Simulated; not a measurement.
# CaTa3AlSi3O16: random occupations of a lattice

This session takes CaTa3AlSi3O16 and sets out to place the elements on a lattice in several ways and compare the relaxed cells.

All numbers below are computed with an electronic-structure code (DFT PBE, scalar-relativistic, plane waves, PAW).

## 1. The system as given

The cell holds 24 atoms (AlCaO16Si3Ta3): a = 6.469 Å, b = 6.469 Å, c = 6.469 Å, α = 60.00°, β = 60.00°, γ = 60.00°.

The sites of an ideal fluorite lattice, at a guessed lattice constant, take 1 Al, 3 Ta, 1 Ca, 3 Si; 16 O (sublattices apart by semicolons), with a shake of 0.02 Å. Warren-Cowley parameters of the first shell (negative: unlike neighbours preferred): Al-Ca -0.33, Al-Si +0.11, Al-Ta -0.33, Ca-Si -0.33, Ca-Ta +0.11, Si-Ta -0.04. In a cell this small the draw can fall short of the order aimed at.

Its coordinates follow in the input file.

## 2. Relaxing on a coarse mesh

Cell and atoms move without symmetry, on a coarse mesh with loose thresholds.

Input file input.yaml:

```yaml
crystal:
  lattice:
    - [-4.57434618, 4.57434618, 0.0]
    - [-4.57434618, 0.0, 4.57434618]
    - [0.0, 4.57434618, 4.57434618]
  atoms:
    - { symbol: O, position: [0.8743805706, 0.8744896653, 0.38159765] }
    - { symbol: O, position: [0.3772232846, 0.8672434412, 0.3750438881] }
    - { symbol: O, position: [0.8806559605, 0.3716470754, 0.3722134611] }
    - { symbol: O, position: [0.8776408817, 0.8800133546, 0.873306608] }
    - { symbol: O, position: [0.3800614369, 0.3725730545, 0.3761108463] }
    - { symbol: O, position: [0.3741794245, 0.8716463042, 0.8792280933] }
    - { symbol: O, position: [0.8673115483, 0.3713929654, 0.8797058725] }
    - { symbol: O, position: [0.3725955886, 0.3701841848, 0.8742972974] }
    - { symbol: O, position: [0.6277649573, 0.6177354247, 0.1272589015] }
    - { symbol: O, position: [0.1223921672, 0.6256286375, 0.1247663408] }
    - { symbol: O, position: [0.6239615317, 0.1249141268, 0.1240282289] }
    - { symbol: O, position: [0.6268455309, 0.6192476288, 0.6266578566] }
    - { symbol: O, position: [0.1270865862, 0.123914909, 0.1240132691] }
    - { symbol: O, position: [0.1191706738, 0.6243857219, 0.6277997065] }
    - { symbol: O, position: [0.6225208215, 0.1186359736, 0.6264403123] }
    - { symbol: O, position: [0.1217080484, 0.1215468197, 0.6305988532] }
    - { symbol: Al, position: [0.5033689925, 0.5060239933, 0.9907342024] }
    - { symbol: Si, position: [0.5019362283, 0.998830765, 0.0012614181] }
    - { symbol: Si, position: [0.9936651781, 0.4974802095, 0.0021147217] }
    - { symbol: Si, position: [6.92877e-05, 0.9993565691, 0.505559884] }
    - { symbol: Ca, position: [0.9950235806, 0.0093886829, 0.995650151] }
    - { symbol: Ta, position: [0.4974431603, 0.9993310616, 0.5030908544] }
    - { symbol: Ta, position: [0.0017712805, 0.4943451351, 0.5028586272] }
    - { symbol: Ta, position: [0.4967602802, 0.5002064554, 0.5036731286] }
  symmetry: { detect: false }
basis:
  ecutwfc: 420
kpoints:
  mp_grid: { grid: [2, 2, 2], shift: [0.5, 0.5, 0.5] }
hamiltonian:
  xc: pbe
scf:
  occupations: { method: gaussian, width: 0.1 }
  lower_state_search: "off"
output:
  forces: true
  stress: true
  eigenvalues: true
relax:
  adjacent_minimum: "off"
  f_tol: 0.04
  max_steps: 50
  cell: { stress_tol: 0.3 }
```

Launch:

```console
> dft run input.yaml --threads 4 --pin off --max-ram 9216MiB --backend cpu --events-out ev --progress --plain --runs-dir out
```

Standard output, shortened:

```text
Warning: RAYON_NUM_THREADS=4 ignored (pool sized by the plan → 4); use --threads N
[...]
Pseudopotentials: kind: paw
Pseudopotential: O, paw, valence charge 6, recommended cutoff 420 eV (normal), O.paw
Pseudopotential: Al, paw, valence charge 3, recommended cutoff 420 eV (normal), Al.paw
Pseudopotential: Si, paw, valence charge 4, recommended cutoff 420 eV (normal), Si.paw
Pseudopotential: Ca, paw, valence charge 10, recommended cutoff 420 eV (normal), Ca.paw
Pseudopotential: Ta, paw, valence charge 13, recommended cutoff 420 eV (normal), Ta.paw
Functional definition: PBE
[...]
Crystal: 24 atoms, lattice volume = 191.433 Å³
[...]
relax step  19: F+E_penalty+E_count = -43160.67128919 eV  Δ(F+E_penalty+E_count) = +2.941e-2 eV  max|allowed force component| = 4.314e-1 eV/Å  Δτ_max = 0.1107 Å  P = +0.415 GPa  Ω = 243.442 Å³  energy of the carried Pulay correction = -2.504e-1 eV  (6 SCF iters, dr2 threshold 2.40e-6 eV, [...]
relax step  24: F+E_penalty+E_count = -43162.30073461 eV  Δ(F+E_penalty+E_count) = -1.531e0 eV  max|allowed force component| = 6.534e-2 eV/Å  Δτ_max = 0.0000 Å  P = +7.408 GPa  Ω = 244.804 Å³  stress off target by 1.09e1 GPa  SCF on the basis re-selected at this cell (its energy is not [...]
relax step  25: F+E_penalty+E_count = -43162.55210422 eV  Δ(F+E_penalty+E_count) = -2.514e-1 eV  max|allowed force component| = 5.320e-1 eV/Å  Δτ_max = 0.2000 Å  P = +0.434 GPa  Ω = 255.483 Å³  energy of the carried Pulay correction = -6.256e-2 eV  (8 SCF iters, dr2 threshold 2.40e-6 eV, accepted)
```

## 3. The output, continued: elements placed on the fluorite lattice at random

Output, continued:

```text
relax step  26: F+E_penalty+E_count = -43162.61780136 eV  Δ(F+E_penalty+E_count) = -6.570e-2 eV  max|allowed force component| = 4.352e-1 eV/Å  Δτ_max = 0.2000 Å  P = -0.784 GPa  Ω = 258.811 Å³  energy of the carried Pulay correction = -8.667e-2 eV  (9 SCF iters, dr2 threshold 2.40e-6 eV, accepted)
relax step  27: F+E_penalty+E_count = -43162.69931487 eV  Δ(F+E_penalty+E_count) = -8.151e-2 eV  max|allowed force component| = 2.641e-1 eV/Å  Δτ_max = 0.0619 Å  P = -0.319 GPa  Ω = 257.977 Å³  energy of the carried Pulay correction = -8.020e-2 eV  (7 SCF iters, dr2 threshold 2.40e-6 eV, accepted)
relax step  28: F+E_penalty+E_count = -43162.71207515 eV  Δ(F+E_penalty+E_count) = -1.276e-2 eV  max|allowed force component| = 1.399e-1 eV/Å  Δτ_max = 0.0470 Å  P = +0.008 GPa  Ω = 257.808 Å³  energy of the carried Pulay correction = -7.899e-2 eV  (7 SCF iters, dr2 threshold 2.40e-6 eV, accepted)
relax step  29: F+E_penalty+E_count = -43162.72094483 eV  Δ(F+E_penalty+E_count) = -8.870e-3 eV  max|allowed force component| = 1.077e-1 eV/Å  Δτ_max = 0.0443 Å  P = +0.000 GPa  Ω = 257.669 Å³  energy of the carried Pulay correction = -7.798e-2 eV  (7 SCF iters, dr2 threshold 1.22e-6 eV, accepted)
relax step  30: F+E_penalty+E_count = -43162.72155862 eV  Δ(F+E_penalty+E_count) = -6.138e-4 eV  max|allowed force component| = 5.178e-2 eV/Å  Δτ_max = 0.0049 Å  P = -0.059 GPa  Ω = 257.751 Å³  energy of the carried Pulay correction = -7.857e-2 eV  (5 SCF iters, dr2 threshold 7.25e-7 eV, accepted)
relax step  31: F+E_penalty+E_count = -43162.72211141 eV  Δ(F+E_penalty+E_count) = -5.528e-4 eV  max|allowed force component| = 3.258e-2 eV/Å  Δτ_max = 0.0137 Å  P = -0.029 GPa  Ω = 257.768 Å³  energy of the carried Pulay correction = -7.869e-2 eV  (7 SCF iters, dr2 threshold 1.68e-7 eV, accepted)
relax step  32: F+E_penalty+E_count = -43162.83242439 eV  Δ(F+E_penalty+E_count) = -1.103e-1 eV  max|allowed force component| = 3.317e-2 eV/Å  Δτ_max = 0.0000 Å  P = +0.221 GPa  Ω = 257.768 Å³  stress off target by 7.40e-1 GPa  SCF on the basis re-selected at this cell (its energy is not comparable with the rows above)  (6 SCF iters)
relax step  33: F+E_penalty+E_count = -43162.83308617 eV  Δ(F+E_penalty+E_count) = -6.618e-4 eV  max|allowed force component| = 3.859e-2 eV/Å  Δτ_max = 0.0131 Å  P = -0.052 GPa  Ω = 258.367 Å³  energy of the carried Pulay correction = -2.805e-3 eV  (6 SCF iters, dr2 threshold 1.37e-6 eV, accepted)
iter 1 solved again at ethr=2.62e-6 eV; its pass at ethr=3.10e-3 eV (dr2=4.20e-3 eV) is discarded
SCF iter   1: F=—  HF=-43162.836525 eV  |F-HF|=—  |Δ(HF+E_count)|=         —  Δρ=8.60e-5  dr2=1.47e-6  ethr=2.62e-6  ⟨swp⟩=3.0  Hψ=2836  notcnv=0
eigensolver tolerance schedule: the retry pair's looser diagonalisation over-reported the residual by 2849.57 of it (diagonalisation noise at an unbounded share of the residual, at the tolerance the schedule requests for it); recorded, not acted on — ethr = c·dr2/N_el stays at c = 1.0e-1
preconditioner: auto → Resta (q_TF=auto, 2.519 Å⁻¹)  ε∞=4.8  [insulator: Δε(μ)=3.339 eV  Ē_g=13.701 eV  σ=0.100 eV  W_gap=1.00  n_scr=64 (ndim 8)  ℏωp=26.7 eV  f_vac=0.020  D(μ)=0.00/eV (n_scr^D=0)  ε∞_Penn≈4.8]
SCF iter   2: F=—  HF=-43162.836876 eV  |F-HF|=—  |Δ(HF+E_count)|=   3.51e-4  Δρ=4.42e-5  dr2=4.42e-7  ethr=9.20e-10  ⟨swp⟩=3.0  Hψ=884  notcnv=0
SCF iter   3: F=—  HF=-43162.836918 eV  |F-HF|=—  |Δ(HF+E_count)|=   4.24e-5  Δρ=1.11e-5  dr2=2.00e-7  ethr=2.76e-10  ⟨swp⟩=2.0  Hψ=661  notcnv=0
SCF iter   4: F=—  HF=-43162.836919 eV  |F-HF|=—  |Δ(HF+E_count)|=   8.56e-7  Δρ=2.37e-6  dr2=1.53e-8  ethr=1.25e-10  ⟨swp⟩=2.0  Hψ=621  notcnv=0
SCF iter   5: F=-43162.836919 eV  HF=-43162.836919 eV  |F-HF|=1.10e-8  |Δ(HF+E_count)|=   2.77e-8  Δρ=1.36e-6  dr2=4.58e-9  ethr=5.40e-12  ⟨swp⟩=8.0  Hψ=1524  notcnv=0
SCF 34 converged in 5 iterations: F = -43162.836919 eV  dr2 = 4.58e-9
relax step  34: F+E_penalty+E_count = -43162.83691897 eV  Δ(F+E_penalty+E_count) = -3.833e-3 eV  max|allowed force component| = 3.857e-2 eV/Å  Δτ_max = 0.0000 Å  P = -0.046 GPa  Ω = 258.367 Å³  stress off target by 1.26e-1 GPa  SCF on the basis re-selected at this cell (its energy is not comparable with the rows above)  (5 SCF iters)
basis re-selected at this cell: Δ(F+E_penalty+E_count) = -3.833e-3 eV, ΔP = +0.006 GPa vs the last step (what re-selecting the basis moved, of the pressure what is left beyond the Pulay correction that the steps carried, after the strain that the cell walked since its last selection, with what the two solves' SCF thresholds leave and, on support functions, any second-order correction that the steps lacked; it is no measure of the basis error at this ecutwfc). This SCF's stress stands 1.26e-1 GPa from its target on what of the cell is left free (relax.cell.stress_tol is 3.00e-1 GPa) and its largest allowed force component is 3.86e-2 eV/Å (relax.f_tol is 4.00e-2 eV/Å): within both
SCF converged after 5 iterations
Free energy (F): -43162.836919 eV
Harris-Foulkes:  -43162.836919 eV  (|F-HF|=1.10e-8)
Internal energy: -43162.836919 eV  (E = F + TS)
E sigma→0 (E₀):  -43162.836919 eV
Fermi energy:    10.154024 eV
--- Per-component energies (eV) ---
  E_band       = -731.240999
  E_kinetic    = 4357.230793
  E_local      = -9060.420160  (includes V_loc(G=0)·N_el)
  E_nonlocal   = 950.670479
  E_hartree    = 3241.344165
  E_xc         = -2185.275136
  E_vxc        = -2468.843587  (∫ρ·V_xc dr)
  E_paw        = -30588.591325  (= ΣΔE_a)
  E_vpaw       = -992.606183  (= ΣTr[D̂ρ^β])
  E_aug_tail   = 0.040467  (compensation charges beyond the density's cutoff)
  E_ewald      = -9877.836203
  E_smearing   = -0.000000  (= −TS)
  E_closure    = -0.000000  (closes the sum)
  Σ components = -43162.836919   (vs F -43162.836919, Δ=0.00e0)
--- Forces (eV/Å), atoms counted from 1 ---
  atom   1  O     -0.00824674    -0.00109901    -0.00977704
  atom   2  O      0.00888638     0.00211974     0.01151691
  atom   3  O      0.00396097    -0.00015025    -0.01117012
  atom   4  O     -0.01045474    -0.01189369    -0.00236587
  atom   5  O      0.00814322     0.00427615     0.00241251
  atom   6  O     -0.00401898    -0.01866478     0.00110475
  atom   7  O     -0.01598774    -0.01849191    -0.00707376
  atom   8  O     -0.01007991    -0.01355465     0.00118727
  atom   9  O      0.00667150    -0.00305512     0.00284619
  atom  10  O      0.00325327     0.00468582     0.00153031
  atom  11  O      0.00923824    -0.00118313     0.01954808
  atom  12  O     -0.00691704    -0.01647288    -0.01114077
  atom  13  O      0.01054816     0.00902127     0.00035101
  atom  14  O     -0.00475939    -0.00264314     0.00024559
  atom  15  O      0.01369621     0.00217113     0.00868634
  atom  16  O     -0.00255755    -0.00378778    -0.01010156
  atom  17  Al    -0.03856937     0.00478488    -0.00598540
  atom  18  Si    -0.00285620     0.02487515    -0.01309468
  atom  19  Si     0.01734447    -0.01055786    -0.00280368
  atom  20  Si     0.00377660     0.00145491     0.00286939
  atom  21  Ca    -0.00779430    -0.00465205     0.01826980
  atom  22  Ta    -0.00104774     0.01615474     0.00955857
  atom  23  Ta     0.02252362     0.02353186     0.01529424
  atom  24  Ta     0.00526998     0.01311645    -0.02192990
  max |Σ_I F_I| component: 2.29e-5 eV/Å
--- Stress (GPa, compression-positive) ---
        0.005967      -0.039625       0.051856
       -0.039627      -0.051403      -0.045577
        0.051866      -0.045565      -0.091866
  P = ⅓ Tr σ = -0.0458 GPa (-0.458 kbar)
--- Band table (eV) ---
  k-point 0: bands = ["-59.6056", "-59.4294", "-59.1581", "-30.0910", "-26.1339", "-26.0976", "-26.0333", "-25.9796", "-25.9065", "-25.8548", "-25.8518", "-25.8088", "-25.7840", "-11.5452", "-11.2827", "-11.2024", "-10.8473", "-10.2726", "-9.9015", "-9.5650", "-9.3132", "-9.2203", "-8.9777", "-8.8852", "-8.7415", "-8.6391", "-8.4926", "-8.3118", "-8.1798", "-8.0400", "-8.0115", "-7.8246", "0.4642", "1.0370", "1.6304", "2.1550", "2.6184", "2.7406", "2.8652", "2.9995", "3.2726", "3.4090", "3.5115", "3.6469", "3.7540", "3.9206", "4.0710", "4.2916", "4.3961", "4.4826", "4.7326", "4.8826", "4.9262", "5.0365", "5.1671", "5.4262", "5.7613", "5.8257", "5.9203", "6.0542", "6.1466", "6.2562", "6.3718", "6.4809", "6.5415", "6.6195", "6.8415", "6.9376", "7.0426", "7.2209", "7.2871", "7.4135", "7.5072", "7.6195", "7.6578", "7.7556", "7.9281", "8.1305", "8.2034", "8.4845", "11.8542", "12.2425", "12.3680", "12.6684", "12.9027", "13.0762", "13.2876", "14.0169", "14.2841", "14.5376", "14.7999", "14.9702", "15.2542", "15.3103", "15.3518", "15.5859", "15.8385", "16.0002", "16.2139", "16.3299", "16.7791", "17.1664", "17.4114", "17.6703"]
  k-point 1: bands = ["-59.6056", "-59.4294", "-59.1581", "-30.0911", "-26.1340", "-26.0976", "-26.0334", "-25.9795", "-25.9063", "-25.8548", "-25.8518", "-25.8088", "-25.7840", "-11.5229", "-11.3004", "-11.2469", "-10.6849", "-10.3469", "-9.8747", "-9.6631", "-9.4939", "-9.2072", "-9.0384", "-8.7693", "-8.6895", "-8.6199", "-8.4323", "-8.3084", "-8.1951", "-8.0814", "-7.9090", "-7.8553", "0.5207", "0.8989", "1.6656", "2.1590", "2.4347", "2.8095", "2.9453", "3.0392", "3.3411", "3.4327", "3.4976", "3.6214", "3.7993", "3.9469", "4.1952", "4.2347", "4.4029", "4.6002", "4.7216", "4.7789", "4.9322", "5.0430", "5.2586", "5.4587", "5.6161", "5.6900", "5.8573", "5.9730", "6.1583", "6.2261", "6.3756", "6.4538", "6.5546", "6.6687", "6.6958", "6.8878", "7.0417", "7.2249", "7.3303", "7.4249", "7.5323", "7.5916", "7.7436", "7.8420", "8.0009", "8.0924", "8.1986", "8.4774", "11.8234", "12.1920", "12.3856", "12.6540", "12.8385", "13.0778", "13.2768", "13.9314", "14.3147", "14.5095", "14.8412", "15.0812", "15.2104", "15.2795", "15.4617", "15.7682", "15.9331", "16.0190", "16.3275", "16.4523", "16.9281", "17.0580", "17.2816", "17.5061"]
  k-point 2: bands = ["-59.6056", "-59.4294", "-59.1581", "-30.0910", "-26.1336", "-26.0976", "-26.0335", "-25.9670", "-25.9010", "-25.8569", "-25.8526", "-25.8216", "-25.7872", "-11.5190", "-11.2910", "-11.2318", "-10.7061", "-10.4320", "-9.8600", "-9.7147", "-9.2812", "-9.2337", "-8.9059", "-8.8197", "-8.7150", "-8.5554", "-8.4798", "-8.3249", "-8.2310", "-8.0665", "-8.0391", "-7.8475", "0.4612", "0.9476", "1.6465", "2.1406", "2.6011", "2.7853", "2.8688", "3.0605", "3.2552", "3.2942", "3.4540", "3.5964", "3.8554", "4.0358", "4.0991", "4.2898", "4.5008", "4.5814", "4.6705", "4.7948", "5.0286", "5.2347", "5.3187", "5.4529", "5.5286", "5.7476", "5.8964", "6.0441", "6.1582", "6.1825", "6.3463", "6.4267", "6.5745", "6.6852", "6.7262", "6.9171", "7.0711", "7.1364", "7.1774", "7.4143", "7.5370", "7.6078", "7.6918", "7.8282", "7.9753", "8.0682", "8.1428", "8.4398", "11.8333", "12.2905", "12.4515", "12.6580", "12.8404", "13.1666", "13.4490", "14.0601", "14.3901", "14.6261", "14.8471", "14.9770", "15.1347", "15.2629", "15.4091", "15.6352", "15.8016", "16.0762", "16.3013", "16.3569", "16.7090", "17.1179", "17.3143", "17.5001"]
  k-point 3: bands = ["-59.6056", "-59.4294", "-59.1581", "-30.0910", "-26.1336", "-26.0976", "-26.0335", "-25.9670", "-25.9013", "-25.8568", "-25.8525", "-25.8215", "-25.7872", "-11.5283", "-11.3011", "-11.2124", "-10.7152", "-10.3020", "-9.9535", "-9.5536", "-9.4789", "-9.1911", "-9.0775", "-8.8106", "-8.7207", "-8.5465", "-8.4232", "-8.3380", "-8.2768", "-8.0919", "-7.9150", "-7.8265", "0.4058", "1.1330", "1.6561", "2.2076", "2.4687", "2.7629", "2.9697", "3.0811", "3.2738", "3.3672", "3.4567", "3.6914", "3.8522", "3.9914", "4.1475", "4.2692", "4.4137", "4.4550", "4.7324", "4.8294", "5.0358", "5.1063", "5.1727", "5.3980", "5.4847", "5.6024", "5.7783", "5.9101", "6.0863", "6.2469", "6.3555", "6.4523", "6.5654", "6.6510", "6.7852", "7.0367", "7.1058", "7.1908", "7.2759", "7.4347", "7.4711", "7.6380", "7.7895", "7.9179", "7.9758", "8.0699", "8.1557", "8.4721", "11.9067", "12.2526", "12.3645", "12.5015", "12.8312", "13.0932", "13.4224", "14.0075", "14.4381", "14.7038", "14.8868", "15.0794", "15.2493", "15.3758", "15.4652", "15.7118", "15.8844", "16.0241", "16.1716", "16.2687", "16.5875", "16.8839", "17.3601", "17.5920"]
--- Relaxed structure (31 steps of the walk, 29 accepted, 3 SCFs on fresh bases) ---
  F+E_penalty+E_count = -43162.83691897 eV   max|allowed force component| = 3.857e-2 eV/Å   (the final SCF, on the basis selected at the relaxed cell)
  cell:  # Å, volume = 258.3665 Å³
    - [-5.57151759726545, 5.379408843831266, -0.3442670043247443]
    - [-5.3843729297145115, -0.15712233677380608, 4.669258627173095]
    - [-0.20052903687822823, 4.8346128026282935, 4.311607253521061]
  atoms:
    - { symbol: O, position: [0.9008609674321659, 0.8252182194675755, 0.4169083459092715] }
    - { symbol: O, position: [0.2326474792967893, 0.8475808973862003, 0.45718352185218913] }
    - { symbol: O, position: [0.9369450170994775, 0.2623061749188378, 0.5116820900008181] }
    - { symbol: O, position: [0.8486626976991839, 0.9376591830750629, 0.764750339934851] }
    - { symbol: O, position: [0.32900756367052636, 0.5324078805198018, 0.25972816488307027] }
    - { symbol: O, position: [0.4865257897947036, 0.9083353046584419, 0.897586189880757] }
    - { symbol: O, position: [0.8280660997051249, 0.4573235859707424, 0.8399129286635485] }
    - { symbol: O, position: [0.46984401571071177, 0.3197238775839907, 0.8630803978286383] }
    - { symbol: O, position: [0.6681579629068672, 0.5694324213689099, 0.2088176082414362] }
    - { symbol: O, position: [0.028792389994551415, 0.5625135237150021, 0.13263744579790354] }
    - { symbol: O, position: [0.6146164687307063, -0.006029770950016923, 0.1791308996459065] }
    - { symbol: O, position: [0.489572831533409, 0.6880929871110923, 0.693142250339517] }
    - { symbol: O, position: [0.01970594954902624, 0.16571877235175927, 0.1467010360390285] }
    - { symbol: O, position: [0.1465427443186974, 0.4846157413890393, 0.7294825841535373] }
    - { symbol: O, position: [0.6051422011686881, 0.2159788732508428, 0.48300506079348454] }
    - { symbol: O, position: [0.25474502670642757, 0.15560814369052128, 0.5812323803871478] }
    - { symbol: Al, position: [0.5455863562072619, 0.6014119572136966, 0.9880123962085815] }
    - { symbol: Si, position: [0.5915813905076179, 1.0513864420995447, -0.08295093026121347] }
    - { symbol: Si, position: [0.945882584692409, 0.4481017917356396, 0.028221023737393436] }
    - { symbol: Si, position: [-0.012083761019384576, 1.0182723293489593, 0.4509995919275507] }
    - { symbol: Ca, position: [1.0356504551351942, -0.06552000537199004, 0.9562635973980622] }
    - { symbol: Ta, position: [0.5421943658752695, 0.9822995151988517, 0.5087516615704549] }
    - { symbol: Ta, position: [0.05069945104294721, 0.4670123131913445, 0.4676879125279545] }
    - { symbol: Ta, position: [0.4261909531416326, 0.5307120003761511, 0.5460436755401105] }
```

Wall time 2.3 min (4 threads of Arm Neoverse V2, shared host); peak memory 0.83 GiB.

The steps of the relaxation, one in 2:

| step | energy from step 1 (eV/cell) | largest force component (eV/Å) | pressure (GPa) | volume (Å³) |
| --- | --- | --- | --- | --- |
| 1 | 0.0000 | 4.6845 | 68.38 | 191.43 |
| 3 | -10.7513 | 0.8226 | 3.24 | 223.45 |
| 5 | -15.2134 | 2.7284 | -7.01 | 235.76 |
| 7 | -20.1820 | 1.7559 | -2.14 | 233.30 |
| 9 | -21.7927 | 0.9669 | 0.20 | 234.61 |
| 11x | -22.0812 | 2.0711 | 1.86 | 236.24 |
| 13 | -22.4233 | 0.2793 | 0.07 | 236.61 |
| 15 | -22.5393 | 0.9918 | 0.55 | 238.46 |
| 17 | -22.9125 | 0.6749 | -0.23 | 243.13 |
| 19x | -22.9886 | 0.4314 | 0.41 | 243.44 |
| 21 | -23.0840 | 0.1140 | -0.02 | 244.77 |
| 23 | -23.0866 | 0.0322 | 0.01 | 244.80 |
| 25 | -24.8694 | 0.5320 | 0.43 | 255.48 |
| 27 | -25.0167 | 0.2641 | -0.32 | 257.98 |
| 29 | -25.0383 | 0.1077 | 0.00 | 257.67 |
| 31 | -25.0395 | 0.0326 | -0.03 | 257.77 |
| 33 | -25.1504 | 0.0386 | -0.05 | 258.37 |
| 34 | -25.1543 | 0.0386 | -0.05 | 258.37 |

Step 1 is the start. Steps 24, 32, 34 repeat the geometry before on a plane-wave basis chosen anew for that cell, so the energy can jump there without any move; the table keeps such jumps. 2 steps were tried and not accepted (11, 19; marked x where the table lists them).

| input's cell | before | after | change |
| --- | --- | --- | --- |
| a (Å) | 6.469 | 7.752 | +19.8 % |
| b (Å) | 6.469 | 7.129 | +10.2 % |
| c (Å) | 6.469 | 6.481 | +0.2 % |
| α (°) | 60.00 | 63.73 | +3.73° |
| β (°) | 60.00 | 59.31 | -0.69° |
| γ (°) | 60.00 | 60.10 | +0.10° |
| volume (Å³/atom) | 7.98 | 10.77 | +35.0 % |

The atom that moved most is O6, by 1.10 Å, apart from the change of the cell.

[end of part 1 of 3]
